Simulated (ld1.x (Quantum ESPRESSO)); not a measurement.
# How the radius of the model core shapes a PAW potential for Sc, part 2 of 2

Aim: generate and test one potential in full, then change the radius of the model core and see what happens to hardness, ghosts and transferability.

ld1.x (Quantum ESPRESSO) 7.5; first potential PBE, scalar-relativistic. The steps go on from the part before.

## (4) Does it scatter like the atom?

Taken from the files of the generation run. The phase is arctan(r·u′/u) with u = r·R, unwrapped, with energies in Ry. A pole is an energy at which the radial function vanishes at the test radius. The pseudo phase is shifted by a multiple of π to meet the all-electron one at the reference energy. Levels narrower than the energy grid can be missing from the poles. The last column is the largest difference on the grid between −1 and +1 Ry.

| channel | radius (bohr) | reference (Ry) | poles AE | poles PS | window around the reference with phases within 0.05 rad (Ry) | largest difference near zero (rad) |
| --- | --- | --- | --- | --- | --- | --- |
| s | 4.42 | -0.31 | 0.05, 2.60 | 0.05, 2.60 | below 4.2 | 0.004 |
| p | 4.42 | -0.11 | 0.49, 3.12 | 0.47, 3.11 | below 1.2 | 0.018 |
| d | 4.42 | -0.24 | -0.19, 1.33, 3.97 | -0.19, 1.33, 4.29 | below 2.2 | 0.002 |

Phases (rad) along the scan:

```
E (Ry)    p AE    p PS    d AE    d PS
 -2.00   1.399   1.398   1.410   1.410
 -1.52   1.368   1.367   1.386   1.386
 -1.04   1.312   1.310   1.345   1.345
 -0.56   1.154   1.151   1.246   1.246
 -0.08  -0.482  -0.483  -1.825  -1.825
  0.40  -1.527  -1.534  -2.841  -2.840
  0.88  -1.710  -1.729  -4.508  -4.508
  1.36  -2.025  -2.129  -4.721  -4.720
  1.84  -4.125  -4.221  -4.856  -4.850
  2.32  -4.566  -4.572  -5.261  -5.167
  2.80  -4.671  -4.671  -7.483  -7.332
  3.28  -4.730  -4.733  -7.748  -7.708
  3.76  -4.786  -4.813  -7.829  -7.800
  4.24  -4.875  -5.400  -7.883  -7.849
  4.72  -5.216  -7.735  -7.942  -7.889
```

## (5) Plane-wave convergence, by spherical Bessel functions

This step uses the generator's waves and projectors in a separate script. Basis: spherical Bessel functions vanishing at 20 bohr, q² up to the cutoff; potential fixed at the reference.

All-electron valence levels (Ry): 4s -0.3074, 4p -0.1078, 3d -0.2377. The lowest levels of each channel (Ry) by cutoff; the last column sums, over occupied levels, occupation times the distance from the level at 400 Ry. A positive value at high cutoff is not a bound level.

```
cutoff (Ry)     s #1     p #1     d #1    f #1  Σ f·Δε (mRy)
          8  -0.3074  -0.1078  -0.2262  0.1007          11.5
         10  -0.3074  -0.1078  -0.2342  0.1007           3.5
         12  -0.3074  -0.1078  -0.2368  0.1007           0.8
         15  -0.3074  -0.1078  -0.2374  0.1007           0.2
         18  -0.3074  -0.1078  -0.2375  0.1007           0.2
        400  -0.3074  -0.1078  -0.2376  0.1007           0.0
```

The sum stays within 10 mRy from 10 Ry and within 1 mRy from 12 Ry. The sum leaves out empty levels, which can need more. Ghost test: no level below the all-electron spectrum of its channel (s, p, d, f tested).

## (6) Variant: radius of the model core (bohr) = 3.02

Sc.in reads:

```
 &input
   title='Sc', zed=21., rel=1, dft='PBE', iswitch=3,
   config='[Ar] 3d1 4s2 4p0',
   nld=3, rlderiv=4.40, eminld=-2.0, emaxld=5.0, deld=0.02
 /
 &inputp
   pseudotype=3, lpaw=.true., tm=.true., lloc=-1, rcloc=4.00,
   nlcc=.true., new_core_ps=.true., rcore=3.02,
   which_augfun='BESSEL', rmatch_augfun=2.60,
   file_pseudopw='Sc.UPF', file_wfcaegen='ae.wfc', file_wfcncgen='nc.wfc', file_beta='beta', file_chi='chi', file_wfcusgen='us.wfc'
 /
6
4S  1  0   2.00   0.00  2.30  3.10  0.0
4S  1  0   0.00   2.80  2.30  3.10  0.0
4P  2  1   0.00   0.00  3.40  4.05  0.0
4P  2  1   0.00   2.85  3.40  4.05  0.0
3D  3  2   1.00   0.00  2.30  2.75  0.0
3D  3  2   0.00   0.75  2.30  2.75  0.0
 &test
   configts(1)='3d1 4s2 4p0'
 /
```

Command:

```console
ld1.x < Sc.in > Sc.out
```

What the program wrote to Sc.out (without the banner and most projector matrices):

```text
     Program LD1 v.7.5
     [... all-electron run as in step 2 ...]


     --------------------- Generating PAW atomic setup --------------------

      Generating local potential from pseudized AE potential:
      Matching radius rcloc =   4.0000

      Local pseudo, rcloc= 3.977 Estimated cut-off energy=     1.53 Ry

      Computing core charge for nlcc:

       r > 3.02 : true rho core
      Core charge pseudized with two Bessel functions
      Integrated core pseudo-charge :   1.20
      Wfc-us  4S rcutus= 3.097  Estimated cut-off energy=     4.62 Ry
      Wfc-us  4S rcutus= 3.097  Estimated cut-off energy=    11.27 Ry
      Wfc-us  4P rcutus= 4.077  Estimated cut-off energy=     4.51 Ry
      Wfc-us  4P rcutus= 4.077  Estimated cut-off energy=     5.75 Ry
      Wfc-us  3D rcutus= 2.733  Estimated cut-off energy=    15.52 Ry
      Wfc-us  3D rcutus= 2.733  Estimated cut-off energy=    29.02 Ry

     Required augmentation: BESSEL   radius:    2.600000
     Suggested rho cutoff for augmentation:  14.33 Ry

     Estimated PAW energy =  -79.064165 Ryd

     The PAW screened D coefficients
     0.21306     0.14382     0.00000     0.00000     0.00000     0.00000
     0.14382     0.29272     0.00000     0.00000     0.00000     0.00000
     0.00000     0.00000     0.06818     0.05535     0.00000     0.00000
     0.00000     0.00000     0.05535    -0.11653     0.00000     0.00000
     0.00000     0.00000     0.00000     0.00000    -0.79096    -0.96859
     0.00000     0.00000     0.00000     0.00000    -0.96859    -4.16607

     The PAW descreened D coefficients (US)
     0.15642     0.17838     0.00000     0.00000     0.00000     0.00000
     0.17838     0.44719     0.00000     0.00000     0.00000     0.00000
     0.00000     0.00000     0.02422    -0.03303     0.00000     0.00000
     0.00000     0.00000    -0.03303    -0.38521     0.00000     0.00000
     0.00000     0.00000     0.00000     0.00000     0.24134    -0.67978
     0.00000     0.00000     0.00000     0.00000    -0.67978    -4.60143

     ------------------- End of pseudopotential generation -------------------

     [... all-electron run as in step 2 ...]


     Computing logarithmic derivative in   4.42269
     Computing logarithmic derivative in   4.42269
     Computing the partial wave expansion
     R is outside the sphere for l=    0 j= 0.00
     R is outside the sphere for l=    0 j= 0.00
     R is outside the sphere for l=    1 j= 0.00
     R is outside the sphere for l=    1 j= 0.00
     R is outside the sphere for l=    2 j= 0.00
     R is outside the sphere for l=    2 j= 0.00

     ---------------------- Testing the pseudopotential ----------------------

     Sc
     scalar relativistic calculation

     atomic number is 21.00   valence charge is  3.00
     dft = SLA  PW   PBX  PBC   lsd =0 sic =0 latt =0  beta=0.20 tr2=1.0E-14
     mesh =1173 r(mesh) = 100.03074 xmin = -7.00 dx = 0.01250

     n l     nl             e AE (Ry)        e PS (Ry)    De AE-PS (Ry)
     3 2     3D   1( 1.00)       -0.23765       -0.23765        0.00000
     1 0     4S   1( 2.00)       -0.30744       -0.30744        0.00000
     2 1     4P   1( 0.00)       -0.10784       -0.10784        0.00000

     eps = 4.6E-19  iter =  4

     Etot =   -1528.114898 Ry,    -764.057449 Ha,  -20791.062353 eV
     Etotps =   -79.064166 Ry,     -39.532083 Ha,   -1075.722775 eV

     Ekin =       8.714186 Ry,       4.357093 Ha,     118.562537 eV
     Encl =     -12.696462 Ry,      -6.348231 Ha,    -172.744171 eV
     Ehrt =       2.665909 Ry,       1.332955 Ha,      36.271546 eV
     Ecxc =     -77.747799 Ry,     -38.873899 Ha,   -1057.812688 eV
     (Ecc =      -0.619427 Ry,      -0.309714 Ha,      -8.427734 eV)

     ---------------------- End of pseudopotential test ----------------------
```

It took 1.1 s on 1 thread, shared host. This counts the later configuration tests of the new file too.

The new file went through the configuration test as well (its log is not shown).

4 tests gave no usable energy difference (3d0 4s2 4p1; 3d2 4s1 4p0; 3d1 4s1 4p1; 3d2 4s0 4p0); the test run stopped with "negative rho".

Excitation and ionisation energies from 3d1 4s2 4p0, with the error of the potential. A star marks tests that logged a warning.

| valence configuration | charge | ΔE all-electron (eV) | error AE − PS (meV) |
| --- | --- | --- | --- |
| 3d1 4s1 4p0 | +1 | 6.897 | -2.1 |
| 3d1 4s0 4p0 * | +2 | 19.665 | -23 |
| 3d1 4s1.5 4p0 | +0.5 | 2.754 | -0.5 |

Compared with the first run, the loose cutoff stays at 10 Ry, the largest error in the tests that it solved is -23 meV (3d1 4s0 4p0) and there is no bound ghost. The cutoff and ghost tests hold the potential at its reference, so a core or compensation setting can't move them.

## (7) All runs side by side

This closing draws on all 2 parts.

Cutoffs, loose and tight: the cutoffs (Ry, on a coarse ladder) from which the occupation-weighted sum of valence levels, in a spherical-Bessel basis at the reference potential, stays within 10 and 1 mRy of its value at 400 Ry; empty and scattering waves don't count. The number of plane waves in a given cell goes as the cutoff to the power 3/2; it is given for the loose cutoff, relative to the first potential. Test errors are all-electron less pseudo. The phase difference is the largest within 1 Ry of zero, over the channels with partial waves.

```tsv
radius of the model core (bohr)	outcome	cutoff, loose	cutoff, tight	plane waves, relative	bound ghosts	largest test error (meV)	phase difference near zero (rad)	lowest overlap eigenvalue (Bessel basis)
2.68 (first)	generated	10 Ry	12 Ry	1.00	none	-24 (4 tests unsolved)	0.018	0.162
3.02	generated	10 Ry	12 Ry	1.00	none	-23 (4 tests unsolved)	0.018	0.162
```

**Reading.** The loose cutoff is 10 Ry at 2.68 and 10 Ry at 3.02. The cutoffs concern the waves at a fixed potential, which this setting can't move; it bears on the density and its cutoff, which were not tested.

The first potential by itself. By total energies transferability is good where solved: the largest error is 24 meV on 19.7 eV, for 3d1 4s0 4p0. The test run broke off, so later configurations gave nothing; the verdict rests on few tests. The potential is soft on the atom at that tolerance: the looser tolerance needs 10 Ry. The slowest occupied level is 3d: taken alone it needs 12 Ry to come within 1 mRy, against 6 Ry or less for 4s.
